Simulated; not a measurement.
**BrCl₂Ga with the probe Na+: a probe moved round a molecule**

A grid of calculations on BrCl₂Ga with the probe Na+, to see where the energy is lowest and how it rises around there.

Program: an electronic-structure code. Level of theory: RKS PBE-D4/def2-SVP. These are calculated values, not measurements.

**1. Where the work starts**

4 atoms, charge 0, spin multiplicity 1.

Atoms are counted from 1 here; the program's logs count them from 0.

Bond lengths: Ga1–Cl2 2.085 Å, Ga1–Cl3 2.085 Å, Ga1–Br4 2.286 Å. Angles: Cl2–Ga1–Cl3 124.4°, Cl2–Ga1–Br4 117.8°, Cl3–Ga1–Br4 117.8°.

Geometry (Å):

```xyz
4
charge 0, multiplicity 1
Ga    0.0435    0.0735   -0.0004
Cl    2.1256   -0.0329    0.0125
Cl   -1.0453    1.8511   -0.0174
Br   -1.1238   -1.8917    0.0054
```

**2. Relaxing the molecule**

Contents of input.yaml:

```yaml
crystal:
  periodic: [false, false, false]
  atoms:
    - { symbol: Ga, position_ang: [0.04352, 0.07354, -0.00037] }
    - { symbol: Cl, position_ang: [2.12563, -0.03292, 0.01246] }
    - { symbol: Cl, position_ang: [-1.04534, 1.85112, -0.01744] }
    - { symbol: Br, position_ang: [-1.12381, -1.89174, 0.00536] }
basis:
  gaussian: { orbitals: def2-SVP }
hamiltonian:
  xc: pbe
  dispersion: d4
output:
  forces: true
relax:
  f_tol: 0.003
  max_steps: 120
```

The run is started by

```sh
$ dft run input.yaml --threads 1 --pin off --max-ram 2560MiB --backend cpu --events-out ev --progress --plain --runs-dir out
```

Log, cut to the lines that bear on the results:

```text
Warning: RAYON_NUM_THREADS=1 ignored (pool sized by the plan → 1); use --threads N
[...]
Functional definition: PBE
[...]
1090 factors; their error is unknown
[...]
mean field -147422.37348664 eV, -5417.6722991602 hartree, gradient 3.1e-5 eV, S^2 0.000000; 0 other end points of the search recorded, 0 dependent functions left out
[...]
reference -147422.37351982 eV, -5417.6723003798 hartree; 50, 50 occupied and 50, 50 virtual orbitals, 1090 factors
relax step   1: F+E_penalty+E_count = -147422.53488657 eV  Δ(F+E_penalty+E_count) = +0.000e0 eV  max|allowed force component| = 1.005e0 eV/Å  Δτ_max = 0.0000 Å  (24 SCF iters, accepted)
[...]
relax step   4: F+E_penalty+E_count = -147422.60067488 eV  Δ(F+E_penalty+E_count) = -2.321e-5 eV  max|allowed force component| = 5.344e-3 eV/Å  Δτ_max = 0.0029 Å  (25 SCF iters, accepted)
[...]
relax step   5: F+E_penalty+E_count = -147422.60067676 eV  Δ(F+E_penalty+E_count) = -1.881e-6 eV  max|allowed force component| = 6.014e-5 eV/Å  Δτ_max = 0.0006 Å  (17 SCF iters, accepted)
1090 factors; their error is unknown
mean field -147422.44243195 eV, -5417.6748328537 hartree, gradient 1.6e-5 eV, S^2 0.000000; 1 other end points of the search recorded, 0 dependent functions left out
[...]
reference -147422.44246524 eV, -5417.6748340769 hartree; 50, 50 occupied and 50, 50 virtual orbitals, 1090 factors
Total energy: -147422.60071004 eV, -5417.6806494663 hartree
Atom 0 at     0.013152     0.022137    -0.000060 Å, force    -0.000026    -0.000051     0.000003 eV/Å
Atom 1 at     2.154556     0.013881     0.012280 Å, force     0.000060     0.000001    -0.000001 eV/Å
Atom 2 at    -1.018160     1.898814    -0.017636 Å, force    -0.000030     0.000056    -0.000001 eV/Å
Atom 3 at    -1.149548    -1.934832     0.005427 Å, force    -0.000004    -0.000006    -0.000001 eV/Å
Dipole moment:    -0.038603    -0.064972     0.000181 e Å
```

It took 17 s on 1 thread of Arm Neoverse V2, shared host; peak memory 0.15 GiB.

The steps of the relaxation:

```tsv
step	energy from step 1 (eV)	largest force component (eV/Å)
1	0.0000	1.0052
2	-0.0641	0.1818
3	-0.0658	0.0140
4	-0.0658	0.0053
5	-0.0658	0.0001
```

Distances of close pairs at the start and the end, largest changes first:

```tsv
bond	before (Å)	after (Å)	change (Å)
Ga1–Cl3	2.085	2.141	+0.057
Ga1–Cl2	2.085	2.141	+0.057
Ga1–Br4	2.286	2.276	-0.010
```

**3. The grid**

The probe is moved over the plane through the molecule's long axis and the normal of its main plane (x and y are the axes of that plane, centred on the molecule).

First coordinate, x of the probe's Na atom: 13 values from −5.16 Å. Second coordinate, z of the probe's Na atom: 9 values from −3.44 Å.

Nothing else is relaxed (molecule and probe rigid). Energies count from molecule and probe far apart, each relaxed in its own basis (no counterpoise correction). Points are written as (first, second).

The probe Na+ moves over a plane: the plane through the molecule's long axis and the normal of its main plane. The molecule is turned into the frame of its main axes, as the inputs below show.

Below, 1 of the grid's runs; all are launched alike.

**4. The run at (−3.44 Å, 0.00 Å)**

Contents of input.yaml:

```yaml
crystal:
  periodic: [false, false, false]
  atoms:
    - { symbol: Ga, position_ang: [-0.025749, 0.0, 1.0e-06] }
    - { symbol: Cl, position_ang: [-1.112409, -1.845265, 0.0] }
    - { symbol: Cl, position_ang: [-1.112412, 1.845263, 0.0] }
    - { symbol: Br, position_ang: [2.25057, 2.0e-06, 0.0] }
    - { symbol: Na, position_ang: [-3.44, 0.0, 0.0] }
total_charge: 1
basis:
  gaussian: { orbitals: def2-SVP }
hamiltonian:
  xc: pbe
  dispersion: d4
output:
  forces: true
```

The run is started by

```sh
$ dft run input.yaml --threads 1 --pin off --max-ram 2560MiB --backend cpu --events-out ev --progress --plain --runs-dir out
```

Log, cut to the lines that bear on the results:

```text
Warning: RAYON_NUM_THREADS=1 ignored (pool sized by the plan → 1); use --threads N
[...]
[... 1 set-up line as earlier in the session ...]
[...]
1265 factors; their error is unknown
[...]
mean field -151828.88852583 eV, -5579.6087400074 hartree, gradient 2.1e-5 eV, S^2 0.000000; 0 other end points of the search recorded, 0 dependent functions left out
[...]
reference -151828.88857772 eV, -5579.6087419144 hartree; 55, 55 occupied and 60, 60 virtual orbitals, 1265 factors
Total energy: -151829.08794135 eV, -5579.6160683927 hartree
Atom 0 at    -0.025749     0.000000     0.000001 Å, force     1.740100     0.000001     0.000000 eV/Å
Atom 1 at    -1.112409    -1.845265     0.000000 Å, force    -0.653403    -0.102598    -0.000000 eV/Å
Atom 2 at    -1.112412     1.845263     0.000000 Å, force    -0.653403     0.102597    -0.000000 eV/Å
Atom 3 at     2.250570     0.000002     0.000000 Å, force    -0.517585    -0.000000    -0.000000 eV/Å
Atom 4 at    -3.440000     0.000000     0.000000 Å, force     0.084290     0.000000     0.000000 eV/Å
Dipole moment:    -2.579032    -0.000001    -0.000000 e Å
```

Wall time 5.8 s (1 thread of Arm Neoverse V2, shared host); peak memory 0.17 GiB.

That is −79 kJ/mol from the zero.

**5. The map**

43 points were computed, 38 more follow by symmetry, and 36 have no value (skipped by design, atoms too close, or no result). Energies in kJ/mol, from molecule and probe far apart, each relaxed in its own basis (no counterpoise correction):

```tsv
z of the probe's Na atom (Å) ↓, x of the probe's Na atom (Å) →	−5.16	−4.30	−3.44	−2.58	−1.72	−0.86	0.00	0.86	1.72	2.58	3.44	4.30	5.16
3.44	−9	−15	−22	−29	−29	−22	−16	−21	−31	−37	−34	−24	−14
2.58	−16	−28	−44	−50	−31	1	20	4	−17	−34	−46	−39	−24
1.72	−23	−44	−65	−57	27	–	–	–	–	–	–	−39	−33
0.86	−30	−57	−74	−29	–	–	–	–	–	–	–	–	−35
0.00	−33	−63	−79	11	–	–	–	–	–	–	–	–	−34
−0.86	−30	−57	−74	−29	–	–	–	–	–	–	–	–	−35
−1.72	−23	−44	−65	−57	27	–	–	–	–	–	–	−39	−33
−2.58	−16	−28	−44	−50	−31	1	20	4	−17	−34	−46	−39	−24
−3.44	−9	−15	−22	−29	−29	−22	−16	−21	−31	−37	−34	−24	−14
```

On the same grid, charge on the probe (e):

```csv
"z of the probe's Na atom (Å) ↓, x of the probe's Na atom (Å) →",−5.16,−4.30,−3.44,−2.58,−1.72,−0.86,0.00,0.86,1.72,2.58,3.44,4.30,5.16
3.44,0.99,0.98,0.95,0.91,0.87,0.84,0.83,0.83,0.85,0.87,0.90,0.94,0.97
2.58,0.98,0.94,0.88,0.79,0.73,0.72,0.73,0.71,0.74,0.80,0.83,0.88,0.94
1.72,0.96,0.90,0.79,0.69,0.70,–,–,–,–,–,–,0.85,0.90
0.86,0.95,0.86,0.72,0.69,–,–,–,–,–,–,–,–,0.88
0.00,0.94,0.84,0.70,0.69,–,–,–,–,–,–,–,–,0.87
−0.86,0.95,0.86,0.72,0.69,–,–,–,–,–,–,–,–,0.88
−1.72,0.96,0.90,0.79,0.69,0.70,–,–,–,–,–,–,0.85,0.90
−2.58,0.98,0.94,0.88,0.79,0.73,0.72,0.73,0.71,0.74,0.80,0.83,0.88,0.94
−3.44,0.99,0.98,0.95,0.91,0.87,0.84,0.83,0.83,0.85,0.87,0.90,0.94,0.97
```

On the same grid, largest force on an atom (eV/Å):

| z of the probe's Na atom (Å) ↓, x of the probe's Na atom (Å) → | −5.16 | −4.30 | −3.44 | −2.58 | −1.72 | −0.86 | 0.00 | 0.86 | 1.72 | 2.58 | 3.44 | 4.30 | 5.16 |
| --- | --- | --- | --- | --- | --- | --- | --- | --- | --- | --- | --- | --- | --- |
| 3.44 | 0.50 | 0.61 | 0.74 | 0.87 | 0.96 | 1.06 | 1.16 | 1.12 | 1.09 | 1.10 | 1.05 | 0.92 | 0.75 |
| 2.58 | 0.61 | 0.78 | 1.01 | 1.51 | 1.65 | 2.05 | 2.27 | 1.98 | 1.76 | 1.67 | 1.54 | 1.29 | 1.00 |
| 1.72 | 0.71 | 0.96 | 1.42 | 1.97 | 3.64 | – | – | – | – | – | – | 1.68 | 1.26 |
| 0.86 | 0.79 | 1.09 | 1.62 | 2.85 | – | – | – | – | – | – | – | – | 1.47 |
| 0.00 | 0.81 | 1.15 | 1.74 | 3.41 | – | – | – | – | – | – | – | – | 1.54 |
| −0.86 | 0.79 | 1.09 | 1.62 | 2.85 | – | – | – | – | – | – | – | – | 1.47 |
| −1.72 | 0.71 | 0.96 | 1.42 | 1.97 | 3.64 | – | – | – | – | – | – | 1.68 | 1.26 |
| −2.58 | 0.61 | 0.78 | 1.01 | 1.51 | 1.65 | 2.05 | 2.27 | 1.98 | 1.76 | 1.67 | 1.54 | 1.29 | 1.00 |
| −3.44 | 0.50 | 0.61 | 0.74 | 0.87 | 0.96 | 1.06 | 1.16 | 1.12 | 1.09 | 1.10 | 1.05 | 0.92 | 0.75 |

**6. Outcome**

| quantity | value |
| --- | --- |
| lowest point | (−3.44 Å, 0.00 Å) [nearest 2 Cl at 2.97 Å], −79 kJ/mol |
| highest computed point (blank points may lie higher) | (−1.72 Å, −1.72 Å), 105 kJ/mol above the lowest |
| charge on the probe (e) | 0.69 at (−2.58 Å, −1.72 Å) to 0.99 at (−5.16 Å, −3.44 Å); 0.70 at the lowest point |
| largest force on an atom (eV/Å) | 0.50 at (−5.16 Å, −3.44 Å) to 3.64 at (−1.72 Å, −1.72 Å); 1.74 at the lowest point |
| time for the whole task | 4.8 min on 1 thread, shared host |

The lowest computed point is at (−3.44 Å, 0.00 Å) [nearest 2 Cl at 2.97 Å], −79 kJ/mol from molecule and probe far apart, each relaxed in its own basis (no counterpoise correction). The grid is coarse, so the lowest point of the scanned range may lie between grid points; coordinates that were held can hide deeper minima. The highest computed point, (−1.72 Å, 1.72 Å) [nearest 1 Ga at 2.41 Å], lies 105 kJ/mol above the lowest. Between some neighbouring points the energy changes steeply, from close contacts of the rigid frames or a change of state; the map doesn't tell which. No counterpoise correction was made, so wells between separate parts tend to come out somewhat too deep.
